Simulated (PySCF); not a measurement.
# C₆H₇F₂O+: a tour of settings, part 3 of 3

PySCF 2.14.0. Atoms count from 0. Earlier steps stand in the parts before.

**6. Spin-spin couplings: OPBE/def2-SVPD**

Job settings and geometry (Å):

```
{"job": {"kind": "j", "xc": "OPBE", "basis": "def2-SVPD"}, "charge": 1, "multiplicity": 1}
F      2.627408     0.478062     0.824066
C      2.262056    -0.805889     0.870497
F      2.449761    -1.309126    -0.352276
O      0.917012    -0.902263     1.219944
C     -0.016394    -0.332956     0.502034
C     -1.375705    -0.424362     0.854332
C     -2.116280     0.261645    -0.063386
C     -1.277610     0.862997    -1.103969
C      0.147768     0.462221    -0.729360
H      2.858162    -1.354026     1.614048
H     -1.740766    -0.955638     1.714805
H     -3.189616     0.361446    -0.042129
H     -1.421169     1.948086    -1.140410
H     -1.574589     0.510190    -2.097157
H      0.800532     1.328185    -0.565394
H      0.641833    -0.119628    -1.517057
```

With the program's defaults for keys left out, this is: OPBE/def2-SVPD indirect spin-spin coupling, non-relativistic, gas phase.

Output:

```text
coarse grid: 14120 points
cycle   1  E = -506.7014523064  dE =  1.575e+00  |g| = 8.375e-01  |ddm| = 7.173e+00
cycle   2  E = -506.3891978692  dE =  3.123e-01  |g| = 1.545e+00  |ddm| = 3.407e+00
cycle   3  E = -506.8209905045  dE = -4.318e-01  |g| = 2.107e-01  |ddm| = 2.295e+00
cycle   4  E = -506.8291574414  dE = -8.167e-03  |g| = 1.220e-01  |ddm| = 6.450e-01
cycle   5  E = -506.8329854210  dE = -3.828e-03  |g| = 3.317e-02  |ddm| = 2.818e-01
cycle   6  E = -506.8332553741  dE = -2.700e-04  |g| = 6.269e-03  |ddm| = 7.356e-02
cycle   7  E = -506.8332624902  dE = -7.116e-06  |g| = 3.287e-03  |ddm| = 1.739e-02
cycle   8  E = -506.8332647294  dE = -2.239e-06  |g| = 4.157e-04  |ddm| = 4.955e-03
final grid: 139272 points
cycle   9  E = -506.9013195750  dE =  1.112e-05  |g| = 3.356e-02  |ddm| = 3.686e-01
cycle  10  E = -506.9002485081  dE =  1.071e-03  |g| = 7.984e-02  |ddm| = 1.323e-01
cycle  11  E = -506.9014956728  dE = -1.247e-03  |g| = 1.022e-02  |ddm| = 1.124e-01
cycle  12  E = -506.9015246269  dE = -2.895e-05  |g| = 2.623e-03  |ddm| = 2.518e-02
cycle  13  E = -506.9015263642  dE = -1.737e-06  |g| = 5.027e-04  |ddm| = 5.687e-03
cycle  14  E = -506.9015264193  dE = -5.511e-08  |g| = 1.731e-04  |ddm| = 1.199e-03
cycle  15  E = -506.9015264249  dE = -5.591e-09  |g| = 6.153e-05  |ddm| = 3.745e-04
cycle  16  E = -506.9015264256  dE = -7.177e-10  |g| = 8.403e-06  |ddm| = 1.407e-04
converged SCF energy = -506.9015264256

Indirect spin-spin couplings (Hz)
  i      j    bonds     total        FC       PSO       DSO        SD
  0 F    1 C    1   -499.352  -478.737   -27.363     1.293     5.456
  0 F    2 F    2    349.971   279.737    17.657    -0.335    52.912
  0 F    3 O    2    -18.740   -18.046     2.773    -0.020    -3.447
  0 F    4 C    3      4.398     5.917    -1.142     0.096    -0.472
  0 F    5 C    4      0.671     0.965    -0.147    -0.203     0.057
  0 F    6 C    5      1.927     2.054     0.389    -0.182    -0.334
  0 F    7 C    5      1.019     1.163    -0.053    -0.110     0.018
  0 F    8 C    4     10.372    10.499    -0.052     0.221    -0.297
  0 F    9 H    2     82.831    87.845    -1.250    -0.915    -2.848
  0 F   10 H    5     -0.473    -0.094     0.555    -0.947     0.013
  0 F   11 H    6     -0.868    -0.618     0.616    -0.897     0.031
  0 F   12 H    6      0.381     0.457     0.145    -0.270     0.049
  0 F   13 H    6      0.529     0.806     0.467    -0.750     0.007
  0 F   14 H    5      1.333     1.536    -2.547     2.022     0.321
  0 F   15 H    5     -0.615    -0.554    -0.079     0.196    -0.179
  1 C    2 F    1   -499.402  -478.719   -27.413     1.292     5.437
  1 C    9 H    1    278.458   277.608    -0.792     1.642         -
  1 C   10 H    4     -0.545    -0.502     0.193    -0.235         -
  1 C   11 H    5      0.476     0.577     0.179    -0.281         -
  1 C   12 H    5     -0.401    -0.321     0.140    -0.219         -
  1 C   13 H    5     -0.393    -0.313     0.141    -0.220         -
  1 C   14 H    4     -0.563    -0.496    -0.194     0.128         -
  1 C   15 H    4     -0.565    -0.498    -0.191     0.124         -
  2 F    3 O    2    -18.801   -18.086     2.753    -0.020    -3.448
  2 F    4 C    3      4.402     5.907    -1.123     0.094    -0.475
  2 F    5 C    4      0.683     0.976    -0.147    -0.204     0.057
  2 F    6 C    5      1.903     2.043     0.381    -0.183    -0.339
  2 F    7 C    5      1.012     1.157    -0.052    -0.111     0.018
  2 F    8 C    4     10.000    10.128    -0.056     0.220    -0.292
  2 F    9 H    2     82.857    87.862    -1.244    -0.919    -2.842
  2 F   10 H    5     -0.472    -0.094     0.557    -0.948     0.014
  2 F   11 H    6     -0.879    -0.625     0.615    -0.899     0.030
  2 F   12 H    6      0.556     0.833     0.468    -0.750     0.005
  2 F   13 H    6      0.385     0.465     0.152    -0.281     0.049
  2 F   14 H    5     -0.507    -0.448    -0.099     0.218    -0.177
  2 F   15 H    5      1.427     1.618    -2.508     2.001     0.316
  3 O    9 H    2    -28.086   -28.363     0.311    -0.034         -
  3 O   10 H    3     -0.425    -0.610     0.246    -0.061         -
  3 O   11 H    4     -0.476    -0.650    -0.008     0.182         -
  3 O   12 H    4     -2.271    -2.366    -0.069     0.165         -
  3 O   13 H    4     -2.250    -2.346    -0.070     0.165         -
  3 O   14 H    3     -1.852    -2.047     0.168     0.027         -
  3 O   15 H    3     -1.880    -2.070     0.163     0.027         -
  4 C    9 H    3      9.179     9.463     0.281    -0.565         -
  4 C   10 H    2     -1.269    -0.455    -0.619    -0.195         -
  4 C   11 H    3     14.577    15.146    -0.139    -0.430         -
  4 C   12 H    3      6.883     7.027     0.060    -0.204         -
  4 C   13 H    3      6.951     7.096     0.062    -0.206         -
  4 C   14 H    2     -7.947    -7.871    -0.250     0.174         -
  4 C   15 H    2     -8.042    -7.972    -0.246     0.177         -
  5 C    9 H    4      0.189     0.275     0.225    -0.312         -
  5 C   10 H    1    213.839   213.127    -0.241     0.953         -
  5 C   11 H    2      3.274     4.597    -0.906    -0.417         -
  5 C   12 H    3      4.063     4.321     0.112    -0.370         -
  5 C   13 H    3      4.096     4.354     0.113    -0.371         -
  5 C   14 H    3      0.195     0.413     0.098    -0.316         -
  5 C   15 H    3      0.084     0.302     0.095    -0.313         -
  6 C   10 H    2     -0.555     0.869    -0.960    -0.465         -
  6 C   11 H    1    212.665   213.162    -1.256     0.759         -
  6 C   12 H    2    -10.371   -10.133    -0.107    -0.131         -
  6 C   13 H    2    -10.323   -10.081    -0.110    -0.132         -
  6 C   14 H    3      7.914     8.148     0.074    -0.308         -
  6 C   15 H    3      7.892     8.125     0.072    -0.305         -
  7 C    9 H    5      0.369     0.465     0.242    -0.338         -
  7 C   10 H    3     10.941    11.184     0.277    -0.520         -
  7 C   11 H    2      3.234     3.810    -0.234    -0.343         -
  7 C   12 H    1    154.084   152.596     0.577     0.911         -
  7 C   13 H    1    154.261   152.776     0.575     0.910         -
  7 C   14 H    2     -6.628    -6.653     0.079    -0.054         -
  7 C   15 H    2     -6.753    -6.779     0.080    -0.053         -
  8 C    9 H    4      0.188     0.344     0.261    -0.417         -
  8 C   10 H    3      5.979     6.206     0.259    -0.485         -
  8 C   11 H    3      7.140     7.333     0.273    -0.467         -
  8 C   12 H    2     -5.621    -5.612     0.074    -0.082         -
  8 C   13 H    2     -5.567    -5.559     0.074    -0.083         -
  8 C   14 H    1    151.709   150.153     0.430     1.126         -
  8 C   15 H    1    151.105   149.542     0.437     1.126         -
  9 H   11 H    6     -0.284     0.046     0.799    -1.129         -
  9 H   12 H    6     -0.447    -0.121     0.894    -1.220         -
  9 H   13 H    6     -0.449    -0.123     0.897    -1.223         -
  9 H   14 H    5     -0.465     0.016     1.185    -1.666         -
  9 H   15 H    5     -0.459     0.022     1.184    -1.665         -
 10 H   11 H    3      4.414     4.776     0.567    -0.928         -
 10 H   12 H    4     -2.002    -1.427     1.261    -1.836         -
 10 H   13 H    4     -2.003    -1.427     1.262    -1.838         -
 10 H   14 H    4     -0.426     0.128     1.240    -1.795         -
 10 H   15 H    4     -0.437     0.116     1.236    -1.789         -
 11 H   12 H    3      1.709     1.916     0.661    -0.868         -
 11 H   13 H    3      1.717     1.924     0.661    -0.868         -
 11 H   14 H    4     -2.824    -2.303     1.210    -1.731         -
 11 H   15 H    4     -2.859    -2.338     1.208    -1.729         -
 12 H   13 H    2    -25.775   -25.511     1.671    -1.934         -
 12 H   14 H    3     -0.684    -0.923    -0.387     0.625         -
 12 H   15 H    3     -2.923    -2.402     1.280    -1.801         -
 13 H   14 H    3     -2.858    -2.342     1.268    -1.784         -
 13 H   15 H    3     -0.691    -0.930    -0.387     0.626         -
 14 H   15 H    2    -24.792   -24.742     1.091    -1.141         -
```

Run time: 33 s. Hardware: 1 thread of AMD EPYC 9R45, shared host; peak memory 0.76 GiB.

This basis has no tight s functions, so the Fermi-contact terms are rough.

In short: J(F0,C1) -499.4 Hz, J(F0,F2) 350.0 Hz, J(C1,H9) 278.5 Hz (means over like pairs).

**7. Run by run: spin-spin couplings**

Couplings (Hz), each a mean over the pairs like the one named, with basis size and wall time:

```tsv
run	F0–C1	C1–H9	F0–F2	C5–H10	C6–H11	C7–H12	C8–H14	functions	time
B3LYP/3-21G	-329.0	165.5	85.5	132.0	127.9	110.2	111.5	95	7.2 s
OPBE/def2-SVPD	-499.4	278.5	350.0	213.8	212.7	154.2	151.4	245	33 s
```

**8. Summary of results**

The summary covers parts 1 to 3.

| quantity | value |
| --- | --- |
| 13C shifts against TMS (PBE0/pcSseg-1) | 232.5, 226.6, 142.0, 122.7, 45.7, 43.3 ppm |
| 1H shifts against TMS (PBE0/pcSseg-1, means over atoms taken as alike) | 10.38, 7.69, 7.65, 4.26, 4.07 ppm |
| 19F shifts against CFCl3 (PBE0/pcSseg-1, means over atoms taken as alike) | -99.6 ppm |
| 17O shifts against H2O (PBE0/pcSseg-1) | 305.8 ppm |
| lowest singlet (PBE0/def2-SVPD) | 5.32 eV (233 nm), f = 0.320 |
| lowest triplet | 3.30 eV |
| largest coupling of the table (B3LYP/3-21G) | 1J(F,C) F0–C1, -329.0 Hz (mean over like pairs) |
| range of J(F0,C1), mean over like pairs | -499.4 to -329.0 Hz |

In words: Single values in the summary come from the first sound run of each kind (PBE0/pcSseg-1; PBE0/def2-SVPD; B3LYP/3-21G), which need not be the best level. The most deshielded carbon is C4 (carbocation centre), at 232.5 ppm: the empty p orbital gives low-energy magnetic excitations and strong deshielding. At PBE0/pcSseg-1: Shielding is most anisotropic at O3 (span 372 ppm, paramagnetic term -367 ppm). By nearest atom (PBE0/pcSseg-1), the HOMO sits on C5 37 %; C6 19 % and the LUMO on C4, C6 about 32 % each; O3 10 %. The basis of B3LYP/3-21G has no polarisation functions, so its couplings are far from converged. In the run at B3LYP/3-21G, the largest coupling of the table is F0–C1 (mean over like pairs), -329.0 Hz, of which the Fermi-contact term gives -310.9 Hz. Couplings across rotatable bonds belong to this one conformer; where others are populated, the observed values are averages. Density functionals describe couplings to fluorine poorly, F–F couplings above all, so those rows are rough. The coupling F0–C1, as a mean over pairs of its kind, runs from -499.4 Hz (OPBE/def2-SVPD) to -329.0 Hz (B3LYP/3-21G). Couplings from bases without tight functions are rough.
